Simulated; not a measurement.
**Zr2NbN3: what a guessed cell relaxes into**

The task: take a trial cell of Zr2NbN3 to zero force and stress.

Computed with an electronic-structure code (DFT PBE, scalar-relativistic, plane waves, PAW, unless a step's input says otherwise).

1 further run of the same task is left out (set aside as unsound or not needed).

### 1 The system as given

The structure is hexagonal, space group P6/mmm (No. 191). Conventional cell: a = 3.415 Å, b = 3.415 Å, c = 7.900 Å, α = 90.00°, β = 90.00°, γ = 120.00°. Zr (site symmetry 6mm) is surrounded by 1 Zr at 2.20 Å. Around Nb (site symmetry 6/mmm) lie 6 N at 1.71 Å. N (site symmetry mmm) is surrounded by 4 N at 1.71 Å and 2 Nb at 1.71 Å.

Structure file:

```cif
data_structure
_symmetry_space_group_name_H-M 'P6/mmm'
_symmetry_Int_Tables_number 191
_cell_length_a 3.4154
_cell_length_b 3.4154
_cell_length_c 7.9002
_cell_angle_alpha 90.000
_cell_angle_beta 90.000
_cell_angle_gamma 120.000
_cell_volume 79.81
loop_
_atom_site_label
_atom_site_type_symbol
_atom_site_symmetry_multiplicity
_atom_site_Wyckoff_symbol
_atom_site_fract_x
_atom_site_fract_y
_atom_site_fract_z
_atom_site_occupancy
Zr1 Zr 2 e 0.00000 0.00000 0.36081 1
Nb1 Nb 1 a 0.00000 0.00000 0.00000 1
N1 N 3 f 0.50000 0.00000 0.00000 1
```

The cell is invented: random cell by space group and Wyckoff sites (P6/mmm, No. 191). The dimensions are guesses.

### 2 The guess as it stands, on a coarse mesh

Input file input.yaml:

```yaml
crystal:
  lattice:
    - [3.41536209, 0.0, 0.0]
    - [-1.70768104, 2.95779033, 0.0]
    - [0.0, 0.0, 7.90019533]
  atoms:
    - { symbol: Zr, position: [0.0, 0.0, 0.36081488] }
    - { symbol: Zr, position: [0.0, 0.0, 0.63918512] }
    - { symbol: Nb, position: [0.0, 0.0, 0.0] }
    - { symbol: "N", position: [0.5, 0.0, 0.0] }
    - { symbol: "N", position: [0.0, 0.5, 0.0] }
    - { symbol: "N", position: [0.5, 0.5, 0.0] }
basis:
  ecutwfc: 420
kpoints:
  mp_grid: { grid: [6, 6, 2] }
hamiltonian:
  xc: pbe
scf:
  occupations: { method: gaussian, width: 0.1 }
  lower_state_search: "off"
output:
  forces: true
  stress: true
  eigenvalues: true
```

The run is started by

```sh
$ dft run input.yaml --threads 1 --pin off --max-ram 2560MiB --backend cpu --events-out ev --progress --plain --runs-dir out
```

The log of the run (excerpt; [...] marks lines left out):

```text
Warning: RAYON_NUM_THREADS=1 ignored (pool sized by the plan → 1); use --threads N
[...]
Pseudopotentials: kind: paw
Pseudopotential: Zr, paw, valence charge 12, recommended cutoff 420 eV (normal), Zr.paw
Pseudopotential: Nb, paw, valence charge 13, recommended cutoff 420 eV (normal), Nb.paw
Pseudopotential: N, paw, valence charge 5, recommended cutoff 420 eV (normal), N.paw
Functional definition: PBE
[...]
Crystal: 6 atoms, lattice volume = 79.807 Å³
Basis set: ecut = 420 eV, 1575 PW (Γ), exchange–correlation on 48×48×108 points (8 copies of the dense FFT grid, shifted against one another)
Bands: 32, of which v1, the nominal top of the filled ones, is band 26 counted from 1 (25 counted from 0)
Symmetry: 24 space group operations
Space group: P6/mmm (ITA 191), of the structure as read, at distance tolerance 4.3e-5 Å
k-points: 14 of 72
[...]
SCF iter   1: F=—  HF=-14048.396352 eV  |F-HF|=—  |Δ(HF+E_count)|=         —  Δρ=4.21e-2  dr2=3.75e0  ethr=1.77e-3  ⟨swp⟩=5.2  Hψ=1692  notcnv=0
[...]
SCF iter   9: F=-14048.038556 eV  HF=-14048.038556 eV  |F-HF|=1.70e-8  |Δ(HF+E_count)|=   1.22e-8  Δρ=5.38e-6  dr2=2.75e-8  ethr=1.92e-10  ⟨swp⟩=4.7  Hψ=1461  notcnv=0
[...]
SCF converged after 9 iterations
Free energy (F): -14048.038556 eV
[...]
E sigma→0 (E₀):  -14048.015215 eV
Entropy (-TS):   -0.046681 eV (-7.780 meV/atom)
Fermi energy:    14.978105 eV
[...]
--- Forces (eV/Å), atoms counted from 1 ---
  atom   1  Zr     0.00000000     0.00000000    -2.65585919
  atom   2  Zr    -0.00000000     0.00000000     2.65585919
  atom   3  Nb     0.00000000    -0.00000000     0.00000000
  atom   4  N      0.00000000    -0.00000000     0.00000000
  atom   5  N      0.00000000     0.00000000     0.00000000
  atom   6  N     -0.00000000     0.00000000     0.00000000
[...]
--- Stress (GPa, compression-positive) ---
      165.788059       0.000000       0.000000
        0.000000     165.788059       0.000000
        0.000000       0.000000      32.541816
  P = ⅓ Tr σ = 121.3726 GPa (1213.726 kbar)
--- Band table (eV; the first three rows and the last of 14) ---
[...]
```

Wall time 3.2 s (1 thread of Intel Xeon Platinum 8175M at 2.50GHz (Skylake/Cascade Lake), shared host); peak memory 0.42 GiB.

From the probe: pressure 121.4 GPa, largest force 2.66 eV/Å, gap on this mesh none (metal). A cheap, loose relaxation comes first.

### 3 A loose first relaxation

Changes to input.yaml since step 2:

```diff
@@ -25 +25,9 @@
   eigenvalues: true
+  populations: true
+magnetization:
+  spin_polarized: true
+relax:
+  adjacent_minimum: "off"
+  f_tol: 0.04
+  max_steps: 70
+  cell: { stress_tol: 0.4 }
```

The run is started by

```sh
$ dft run input.yaml --threads 1 --pin off --max-ram 2560MiB --backend cpu --events-out ev --progress --plain --runs-dir out
```

The log of the run:

```text
Warning: RAYON_NUM_THREADS=1 ignored (pool sized by the plan → 1); use --threads N
band count auto-derived: 36 (N_el = 52.0; filled up to band 26; 32 by the electrons, moments and atoms)
Engine: dft, x86_64-unknown-linux-gnu
[... 5 set-up lines as earlier in the session ...]
  parameter kappa = 0.804
  parameter beta = 0.06672455060314922
  exchange = pbe_x(kappa = kappa, mu = beta*pi^2/3)
  correlation = pbe_c(beta = beta)
Crystal: 6 atoms, lattice volume = 79.807 Å³
Basis set: ecut = 420 eV, 1575 PW (Γ), exchange–correlation on 48×48×108 points (8 copies of the dense FFT grid, shifted against one another)
Bands: 36, of which v1, the nominal top of the filled ones, is band 26 counted from 1 (25 counted from 0)
[... 2 set-up lines as earlier in the session ...]
k-points: 14 of 72
Non-local potential: Zr, projectors of the file, l = 0: 3, l = 1: 2, l = 2: 2, l = 3: 2
Non-local potential: Nb, projectors of the file, l = 0: 3, l = 1: 2, l = 2: 2, l = 3: 1
Non-local potential: N, projectors of the file, l = 0: 2, l = 1: 2, l = 2: 1
PAW form: soft (Blöchl's): semilocal exchange-correlation on the pseudo side does not see the compensation charge
PAW one-centre angular grid: Zr, 590 points (default); XC on 64 Gauss nodes
PAW one-centre angular grid: Nb, 590 points (default); XC on 64 Gauss nodes
PAW one-centre angular grid: N, 110 points (default); XC on 64 Gauss nodes
Initial density: superposition of atomic densities (chi_scale 0.1, normalization cell, long waves of neutral atoms (reshape's long-wave potential 2.45 eV rms, cloud 2.46 Å wide))
Initial wavefunctions: pseudopotential atomic-orbital guess
Functional: x = pbe(κ = 0.804, μ = 0.2195149727645171), c = pbe(β = 0.06672455060314922)
SCF iter   1: F=—  HF=-14070.793409 eV  |F-HF|=—  |Δ(HF+E_count)|=         —  Δρ=1.15e-1 (↑1.15e-1 ↓1.15e-1)  dr2=3.85e2  dr2_m=0.00e0  M=0.000 μB ∫|m|=0.000 μB  β_m=0.30  ethr=3.10e-3  ⟨swp⟩=5.8  Hψ=2116  notcnv=0  defer=1
preconditioner: auto → Kerker (q_TF=auto, 2.540 Å⁻¹)  [metal: Δε(μ)=0.015 eV  Ē_g=7.832 eV  σ=0.100 eV  W_gap=0.08  n_scr=24 (ndim 8)  ℏωp=22.0 eV  f_vac=0.000  D(μ)=8.34/eV (n_scr^D=112)]
spin=Collinear: Kerker preconditioning applied to the charge; magnetization (m = ρ↑ − ρ↓) channel mixes plain (no charge-response kernel on spin).
SCF iter   2: F=—  HF=-14053.303938 eV  |F-HF|=—  |Δ(HF+E_count)|=    1.75e1  Δρ=5.10e-2 (↑5.10e-2 ↓5.10e-2)  dr2=5.89e1  dr2_m=0.00e0  M=0.000 μB ∫|m|=0.000 μB  β_m=0.37  ethr=3.10e-3  ⟨swp⟩=3.1  Hψ=1042  notcnv=0  defer=41
SCF iter   3: F=—  HF=-14049.368770 eV  |F-HF|=—  |Δ(HF+E_count)|=    3.94e0  Δρ=2.87e-2 (↑2.87e-2 ↓2.87e-2)  dr2=9.33e0  dr2_m=0.00e0  M=0.000 μB ∫|m|=0.000 μB  β_m=0.52  ethr=3.10e-3  ⟨swp⟩=3.1  Hψ=943  notcnv=0  defer=43
SCF iter   4: F=—  HF=-14048.250401 eV  |F-HF|=—  |Δ(HF+E_count)|=    1.12e0  Δρ=1.08e-2 (↑1.08e-2 ↓1.08e-2)  dr2=1.13e0  dr2_m=0.00e0  M=0.000 μB ∫|m|=0.000 μB  β_m=0.60  ethr=3.10e-3  ⟨swp⟩=2.4  Hψ=925  notcnv=0  defer=43
SCF iter   5: F=—  HF=-14044.428452 eV  |F-HF|=—  |Δ(HF+E_count)|=    3.82e0  Δρ=5.50e-2 (↑5.50e-2 ↓4.91e-2)  dr2=2.56e-1  dr2_m=1.94e0  M=6.213 μB ∫|m|=6.213 μB  ethr=2.17e-3  ⟨swp⟩=2.4  Hψ=722  notcnv=0  defer=34
Mixer restart at iter 5: flushing history
SCF iter   6: F=—  HF=-14047.656522 eV  |F-HF|=—  |Δ(HF+E_count)|=         —  Δρ=2.63e-2 (↑1.97e-2 ↓2.63e-2)  dr2=2.61e-1  dr2_m=3.50e-1  M=3.764 μB ∫|m|=3.770 μB  β_m=0.60  ethr=4.92e-4  ⟨swp⟩=4.0  Hψ=2414  notcnv=0  defer=57
SCF iter   7: F=—  HF=-14047.903807 eV  |F-HF|=—  |Δ(HF+E_count)|=   2.47e-1  Δρ=1.64e-2 (↑1.64e-2 ↓1.32e-2)  dr2=4.11e-1  dr2_m=1.43e-1  M=3.357 μB ∫|m|=3.373 μB  β_m=0.80  ethr=4.92e-4  ⟨swp⟩=2.0  Hψ=1544  notcnv=0  defer=92
SCF iter   8: F=—  HF=-14047.994305 eV  |F-HF|=—  |Δ(HF+E_count)|=   9.05e-2  Δρ=8.76e-3 (↑6.59e-3 ↓8.76e-3)  dr2=7.10e-2  dr2_m=3.32e-2  M=2.879 μB ∫|m|=2.895 μB  β_m=0.90  ethr=4.92e-4  ⟨swp⟩=1.9  Hψ=1161  notcnv=0  defer=92
SCF iter   9: F=—  HF=-14048.059839 eV  |F-HF|=—  |Δ(HF+E_count)|=   6.55e-2  Δρ=3.26e-3 (↑3.26e-3 ↓2.76e-3)  dr2=1.18e-2  dr2_m=4.38e-3  M=2.335 μB ∫|m|=2.416 μB  β_m=0.92  ethr=1.37e-4  ⟨swp⟩=2.1  Hψ=1667  notcnv=0  defer=87
SCF iter  10: F=—  HF=-14048.072027 eV  |F-HF|=—  |Δ(HF+E_count)|=   1.22e-2  Δρ=2.20e-3 (↑2.12e-3 ↓2.20e-3)  dr2=2.18e-3  dr2_m=3.11e-3  M=2.160 μB ∫|m|=2.235 μB  β_m=0.96  ethr=2.28e-5  ⟨swp⟩=2.0  Hψ=1321  notcnv=0  defer=82
SCF iter  11: F=—  HF=-14048.083023 eV  |F-HF|=—  |Δ(HF+E_count)|=   1.10e-2  Δρ=1.70e-3 (↑1.68e-3 ↓1.70e-3)  dr2=5.89e-4  dr2_m=2.02e-3  M=1.945 μB ∫|m|=1.998 μB  β_m=0.98  ethr=4.20e-6  ⟨swp⟩=2.1  Hψ=1600  notcnv=0  defer=82
SCF iter  12: F=—  HF=-14048.090381 eV  |F-HF|=—  |Δ(HF+E_count)|=   7.36e-3  Δρ=1.16e-3 (↑1.16e-3 ↓6.93e-4)  dr2=1.22e-2  dr2_m=2.62e-4  M=1.765 μB ∫|m|=1.792 μB  β_m=0.99  ethr=1.13e-6  ⟨swp⟩=2.9  Hψ=1731  notcnv=0  defer=82  recentre
SCF iter  13: F=—  HF=-14048.087570 eV  |F-HF|=—  |Δ(HF+E_count)|=   2.81e-3  Δρ=1.46e-3 (↑1.13e-3 ↓1.46e-3)  dr2=1.58e-3  dr2_m=1.16e-3  M=1.859 μB ∫|m|=1.901 μB  β_m=1.00  ethr=1.13e-6  ⟨swp⟩=2.2  Hψ=1708  notcnv=0  defer=77
SCF iter  14: F=—  HF=-14048.090352 eV  |F-HF|=—  |Δ(HF+E_count)|=   2.78e-3  Δρ=3.40e-4 (↑3.32e-4 ↓3.40e-4)  dr2=1.77e-5  dr2_m=7.65e-5  M=1.800 μB ∫|m|=1.827 μB  β_m=1.00  ethr=1.13e-6  ⟨swp⟩=2.1  Hψ=1751  notcnv=0  defer=77
SCF iter  15: F=—  HF=-14048.090432 eV  |F-HF|=—  |Δ(HF+E_count)|=   7.99e-5  Δρ=9.97e-5 (↑9.97e-5 ↓4.72e-5)  dr2=2.63e-5  dr2_m=3.02e-6  M=1.790 μB ∫|m|=1.814 μB  β_m=1.00  ethr=3.41e-8  ⟨swp⟩=2.4  Hψ=1804  notcnv=0  defer=67
SCF iter  16: F=—  HF=-14048.090435 eV  |F-HF|=—  |Δ(HF+E_count)|=   3.81e-6  Δρ=3.04e-5 (↑3.04e-5 ↓2.63e-5)  dr2=2.46e-7  dr2_m=5.28e-7  M=1.793 μB ∫|m|=1.816 μB  β_m=1.00  ethr=3.41e-8  ⟨swp⟩=2.0  Hψ=1296  notcnv=0  defer=67
SCF iter  17: F=—  HF=-14048.090436 eV  |F-HF|=—  |Δ(HF+E_count)|=   6.35e-7  Δρ=1.69e-5 (↑1.54e-5 ↓1.69e-5)  dr2=3.70e-7  dr2_m=1.81e-7  M=1.792 μB ∫|m|=1.814 μB  β_m=0.98  ethr=1.92e-10  ⟨swp⟩=12.5  Hψ=4979  notcnv=0
iter 18 did not close the SCF: its close was put off for a magnetic moment that had not settled (scf_convergence_deferred on its scf_iter line)
SCF iter  18: F=-14048.090436 eV  HF=-14048.090436 eV  |F-HF|=6.18e-10  |Δ(HF+E_count)|=   3.37e-7  Δρ=1.39e-6 (↑9.40e-7 ↓1.39e-6)  dr2=2.45e-9  dr2_m=7.48e-10  M=1.792 μB ∫|m|=1.815 μB  β_m=0.99  ethr=1.92e-10  ⟨swp⟩=2.4  Hψ=3555  notcnv=0
SCF iter  19: F=-14048.090436 eV  HF=-14048.090436 eV  |F-HF|=3.66e-10  |Δ(HF+E_count)|=  5.73e-10  Δρ=8.79e-7 (↑8.79e-7 ↓8.62e-7)  dr2=3.40e-10  dr2_m=4.99e-10  M=1.792 μB ∫|m|=1.815 μB  ethr=4.72e-12  ⟨swp⟩=1.0  Hψ=2298  notcnv=0
SCF 1 converged in 19 iterations: F = -14048.090436 eV  dr2 = 3.40e-10
relax step   1: F+E_penalty+E_count = -14048.09043635 eV  Δ(F+E_penalty+E_count) = +0.000e0 eV  max|allowed force component| = 3.148e0 eV/Å  Δτ_max = 0.0000 Å  P = +122.487 GPa  Ω = 79.807 Å³  (19 SCF iters, dr2 threshold 1.00e-7 eV, accepted)
[... from here on, the SCF cycles and remarks between the steps are left out ...]
relax step   2: F+E_penalty+E_count = -14054.93744484 eV  Δ(F+E_penalty+E_count) = -6.847e0 eV  max|allowed force component| = 1.791e0 eV/Å  Δτ_max = 0.0301 Å  P = +72.829 GPa  Ω = 89.112 Å³  energy of the carried Pulay correction = -1.909e-2 eV  (27 SCF iters, dr2 threshold 6.00e-7 eV, accepted)
relax step   3: F+E_penalty+E_count = -14059.00934430 eV  Δ(F+E_penalty+E_count) = -4.072e0 eV  max|allowed force component| = 8.142e-1 eV/Å  Δτ_max = 0.0271 Å  P = +39.755 GPa  Ω = 98.494 Å³  energy of the carried Pulay correction = -3.633e-2 eV  (12 SCF iters, dr2 threshold 6.00e-7 eV, accepted)
relax step   4: F+E_penalty+E_count = -14061.14017629 eV  Δ(F+E_penalty+E_count) = -2.131e0 eV  max|allowed force component| = 2.711e-1 eV/Å  Δτ_max = 0.0218 Å  P = +15.796 GPa  Ω = 108.175 Å³  energy of the carried Pulay correction = -5.234e-2 eV  (13 SCF iters, dr2 threshold 6.00e-7 eV, accepted)
relax step   5: F+E_penalty+E_count = -14061.70396296 eV  Δ(F+E_penalty+E_count) = -5.638e-1 eV  max|allowed force component| = 5.806e-2 eV/Å  Δτ_max = 0.0168 Å  P = +3.427 GPa  Ω = 115.098 Å³  energy of the carried Pulay correction = -6.284e-2 eV  (12 SCF iters, dr2 threshold 6.00e-7 eV, accepted)
relax step   6: F+E_penalty+E_count = -14061.73862071 eV  Δ(F+E_penalty+E_count) = -3.466e-2 eV  max|allowed force component| = 6.582e-2 eV/Å  Δτ_max = 0.0020 Å  P = +0.415 GPa  Ω = 117.003 Å³  energy of the carried Pulay correction = -6.560e-2 eV  (9 SCF iters, dr2 threshold 6.00e-7 eV, accepted)
relax step   7: F+E_penalty+E_count = -14061.73883352 eV  Δ(F+E_penalty+E_count) = -2.128e-4 eV  max|allowed force component| = 7.751e-3 eV/Å  Δτ_max = 0.0032 Å  P = -0.014 GPa  Ω = 117.370 Å³  energy of the carried Pulay correction = -6.613e-2 eV  (6 SCF iters, dr2 threshold 6.00e-7 eV, accepted)
relax step   8: F+E_penalty+E_count = -14062.24156528 eV  Δ(F+E_penalty+E_count) = -5.027e-1 eV  max|allowed force component| = 1.106e-2 eV/Å  Δτ_max = 0.0000 Å  P = +4.053 GPa  Ω = 117.370 Å³  stress off target by 5.12e0 GPa  SCF on the basis re-selected at this cell (its energy is not comparable with the rows above)  (8 SCF iters)
relax step   9: F+E_penalty+E_count = -14062.28895890 eV  Δ(F+E_penalty+E_count) = -4.739e-2 eV  max|allowed force component| = 5.159e-3 eV/Å  Δτ_max = 0.0026 Å  P = +0.855 GPa  Ω = 120.457 Å³  energy of the carried Pulay correction = -4.734e-3 eV  (10 SCF iters, dr2 threshold 6.00e-7 eV, accepted)
relax step  10: F+E_penalty+E_count = -14062.28915722 eV  Δ(F+E_penalty+E_count) = -1.983e-4 eV  max|allowed force component| = 2.590e-2 eV/Å  Δτ_max = 0.0003 Å  P = -0.116 GPa  Ω = 121.749 Å³  energy of the carried Pulay correction = -7.092e-3 eV  (9 SCF iters, dr2 threshold 6.00e-7 eV, accepted)
relax step  11: F+E_penalty+E_count = -14062.29639214 eV  Δ(F+E_penalty+E_count) = -7.235e-3 eV  max|allowed force component| = 2.657e-2 eV/Å  Δτ_max = 0.0000 Å  P = -0.107 GPa  Ω = 121.749 Å³  stress off target by 2.82e-1 GPa  SCF on the basis re-selected at this cell (its energy is not comparable with the rows above)  (5 SCF iters)
basis re-selected at this cell: Δ(F+E_penalty+E_count) = -7.235e-3 eV, ΔP = +0.009 GPa vs the last step (what re-selecting the basis moved, of the pressure what is left beyond the Pulay correction that the steps carried, after the strain that the cell walked since its last selection, with what the two solves' SCF thresholds leave and, on support functions, any second-order correction that the steps lacked; it is no measure of the basis error at this ecutwfc). This SCF's stress stands 2.82e-1 GPa from its target on what of the cell is left free (relax.cell.stress_tol is 4.00e-1 GPa) and its largest allowed force component is 2.66e-2 eV/Å (relax.f_tol is 4.00e-2 eV/Å): within both
SCF converged after 5 iterations
Magnetization: 2.0116 μB (27.0058 up, 24.9942 down)
Absolute magnetization: 2.1529 μB (∫|ρ↑−ρ↓|, with the PAW one-centre terms)
Spin contamination: 0.0233 ħ² per cell (⟨S²⟩ above its minimum at these occupations)
Per-site moments (μB) at R_I (Å): [(0.48682348274109977, 1.0239208115611054), (0.4868234827410996, 1.0239208115611054), (-0.038671502073409136, 0.8524035946048125), (0.04799298082529481, 0.8524035946048125), (0.04799298082529479, 0.8524035946048125), (0.0479929808252948, 0.8524035946048125)]
Free energy (F): -14062.296392 eV
Harris-Foulkes:  -14062.296392 eV  (|F-HF|=7.28e-11)
Internal energy: -14062.281702 eV  (E = F + TS)
E sigma→0 (E₀):  -14062.289047 eV
Entropy (-TS):   -0.014690 eV (-2.448 meV/atom)
Fermi energy:    8.649749 eV
--- Per-component energies (eV) ---
  E_band       = -512.263925
  E_kinetic    = 1433.457906
  E_local      = -4479.532725  (includes V_loc(G=0)·N_el)
  E_nonlocal   = 422.962645
  E_hartree    = 1623.399903
  E_xc         = -671.187494
  E_vxc        = -813.321743  (∫ρ·V_xc dr)
  E_paw        = -9360.501106  (= ΣΔE_a)
  E_vpaw       = -322.630797  (= ΣTr[D̂ρ^β])
  E_aug_tail   = 0.000319  (compensation charges beyond the density's cutoff)
  E_ewald      = -3030.881150
  E_smearing   = -0.014690  (= −TS)
  E_closure    = 0.000000  (closes the sum)
  Σ components = -14062.296392   (vs F -14062.296392, Δ=0.00e0)
--- Forces (eV/Å), atoms counted from 1 ---
  atom   1  Zr     0.00000000     0.00000000     0.02657218
  atom   2  Zr    -0.00000000    -0.00000000    -0.02657218
  atom   3  Nb    -0.00000000     0.00000000     0.00000000
  atom   4  N      0.00000000     0.00000000     0.00000000
  atom   5  N      0.00000000     0.00000000     0.00000000
  atom   6  N      0.00000000     0.00000000     0.00000000
  max |Σ_I F_I| component: 1.34e-29 eV/Å
--- Stress (GPa, compression-positive) ---
       -0.019235      -0.000000       0.000000
       -0.000000      -0.019235       0.000000
        0.000000       0.000000      -0.281729
  P = ⅓ Tr σ = -0.1067 GPa (-1.067 kbar)
--- Band table (eV; the first three rows and the last of 28) ---
  k-point 0 ↑: bands = ["-46.0247", "-41.0953", "-40.7591", "-22.3386", "-22.3386", "-22.1526", "-19.8913", "-19.1358", "-19.1358", "-18.8774", "-18.8774", "-17.9875", "-8.6617", "-3.7050", "-3.7050", "1.4679", "3.6635", "4.9736", "4.9736", "5.0275", "6.4867", "8.0797", "8.0797", "8.1502", "8.2863", "8.2863", "8.7979", "8.7979", "8.7990", "8.7990", "10.0449", "10.0449", "10.0707", "10.2301", "12.1460", "12.6204"]
[... 3 lines left out ...]
--- Relaxed structure (9 steps of the walk, 9 accepted, 2 SCFs on fresh bases) ---
  F+E_penalty+E_count = -14062.29639214 eV   max|allowed force component| = 2.657e-2 eV/Å   (the final SCF, on the basis selected at the relaxed cell)
  cell:  # Å, volume = 121.7494 Å³
    - [4.132865913235456, -3.4932038615855672e-9, 0.0]
    - [-2.0664329535925248, 3.57916687304328, 0.0]
    - [0.0, 0.0, 8.230636693513992]
  atoms:
    - { symbol: Zr, position: [1.156345542565446e-35, 5.469955603598104e-35, 0.3492077610224709] }
    - { symbol: Zr, position: [-1.3853984958683096e-36, -1.5840403593107086e-35, 0.6507922389775292] }
    - { symbol: Nb, position: [-2.1926884164948548e-35, -1.448386592822348e-35, 1.37237388089429e-19] }
    - { symbol: N, position: [0.4999999999999999, 0.0, 1.37237388089429e-19] }
    - { symbol: N, position: [5.551115123125783e-17, 0.5, 1.37237388089429e-19] }
    - { symbol: N, position: [0.5, 0.5, 1.37237388089429e-19] }
--- Löwdin populations: 6 sites ---
  site symbol       q [e]    m [muB]
     0     Zr     11.6366     0.9527
     1     Zr     11.6366     0.9527
     2     Nb     12.4281    -0.0999
     3      N      5.3366     0.0597
     4      N      5.3366     0.0597
     5      N      5.3366     0.0597
  spilling = 0.005557 (of n_electrons = 52.000000)
```

It took 2.2 min on 1 thread of Intel Xeon Platinum 8175M at 2.50GHz (Skylake/Cascade Lake), shared host; peak memory 0.52 GiB.

Relaxation path:

```csv
step,energy from step 1 (eV/cell),largest force component (eV/Å),pressure (GPa),volume (Å³)
1,0.0000,3.1476,122.49,79.81
2,-6.8470,1.7906,72.83,89.11
3,-10.9189,0.8142,39.76,98.49
4,-13.0497,0.2711,15.80,108.17
5,-13.6135,0.0581,3.43,115.10
6,-13.6482,0.0658,0.41,117.00
7,-13.6484,0.0078,-0.01,117.37
8,-14.1511,0.0111,4.05,117.37
9,-14.1985,0.0052,0.85,120.46
10,-14.1987,0.0259,-0.12,121.75
11,-14.2060,0.0266,-0.11,121.75
```

Step 1 is the start. Steps 8, 11 each repeat the geometry before them on a plane-wave basis chosen anew, so the energy can jump there without any move.

|  | before | after | change |
| --- | --- | --- | --- |
| a (Å) | 3.415 | 4.133 | +21.0 % |
| b (Å) | 3.415 | 4.133 | +21.0 % |
| c (Å) | 7.900 | 8.231 | +4.2 % |
| volume (Å³/atom) | 13.30 | 20.29 | +52.6 % |
| shortest distance (Å) | 1.708 | 2.066 | +21.0 % |
| space group (0.01 Å) | P6/mmm | P6/mmm | same |

Forces and stress were held to the start's 24 operations: a distortion of lower symmetry was not tested.

Site by site:

| atom | moment in the atom's sphere (μB) | Löwdin electrons |
| --- | --- | --- |
| Zr1 | 0.49 | 11.64 |
| Zr2 | 0.49 | 11.64 |
| Nb3 | -0.04 | 12.43 |
| N4 | 0.05 | 5.34 |
| N5 | 0.05 | 5.34 |
| N6 | 0.05 | 5.34 |

The Löwdin counts miss 0.29 of the 52 electrons, which the atomic orbitals do not span, so they are no charges.

(Part 1 of 2 ends here.)
